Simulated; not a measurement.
# MnCuO2: the cost of one run

Program: an electronic-structure code. Level of theory: DFT PBE+U (U_eff = 3.9 eV on Mn 3d, 4 eV on Cu 3d), scalar-relativistic, plane waves, PAW. These are calculated values, not measurements.

These runs use a low cutoff (300 eV) and a coarse mesh on purpose, to show what cheap settings give: their numbers aren't properties of the material.

### 1 Starting point

The structure is monoclinic, space group C2/m (No. 12). The conventional cell has a = 5.575 Å, b = 2.893 Å, c = 5.875 Å, α = 90.00°, β = 103.97°, γ = 90.00°. Mn (site symmetry 2/m) has 6 O at 1.94 to 2.25 Å as nearest neighbours. Around Cu (site symmetry 2/m) lie 2 O at 1.83 Å. O (site symmetry m) has 1 Cu at 1.83 Å and 3 Mn at 1.94 to 2.25 Å as nearest neighbours.

As a file:

```
CELL_PARAMETERS angstrom
2.78762 -1.44638 0.00000
2.78762 1.44638 0.00000
-1.41822 0.00000 5.70080
ATOMIC_POSITIONS crystal
Mn 0.00000 0.00000 0.00000
Cu 0.50000 0.50000 0.50000
O 0.59504 0.59504 0.82003
O 0.40496 0.40496 0.17997
```

Starting moments: Mn 5.00; Cu 1.00 μB.

### 2 First run, at the start cell

input.yaml

```yaml
crystal:
  lattice:
    - [2.7876207775, -1.44638316, 0.0]
    - [2.7876207775, 1.44638316, 0.0]
    - [-1.4182248592, 0.0, 5.7007968161]
  atoms:
    - { symbol: Mn, position: [0.0, 0.0, 0.0], spin: 5.0 }
    - { symbol: Cu, position: [0.5, 0.5, 0.5], spin: 1.0 }
    - { symbol: O, position: [0.59503922, 0.59503922, 0.82002781] }
    - { symbol: O, position: [0.40496078, 0.40496078, 0.17997219] }
basis:
  ecutwfc: 300
  ecutrho_ratio: 4
kpoints:
  mp_grid: { grid: [5, 5, 3] }
hamiltonian:
  xc: pbe
  hubbard:
    sites:
      - { species: Mn, l: d, u_eff: 3.9 }
      - { species: Cu, l: d, u_eff: 4.0 }
scf:
  occupations: { method: gaussian, width: 0.05 }
output:
  forces: true
  stress: true
  eigenvalues: true
  populations: true
  hubbard: { sites: [{ species: Mn, l: d }, { species: Cu, l: d }] }
magnetization:
  spin_polarized: true
```

Command:

```
dft run input.yaml --threads 2 --pin off --max-ram 5120MiB --backend cpu --events-out ev --progress --plain --runs-dir out
```

**Question.** How long does this run take on 2 threads of Arm Neoverse V1, shared host, and how much memory does it need?

About 4.6 s, with a peak of 0.35 GiB.
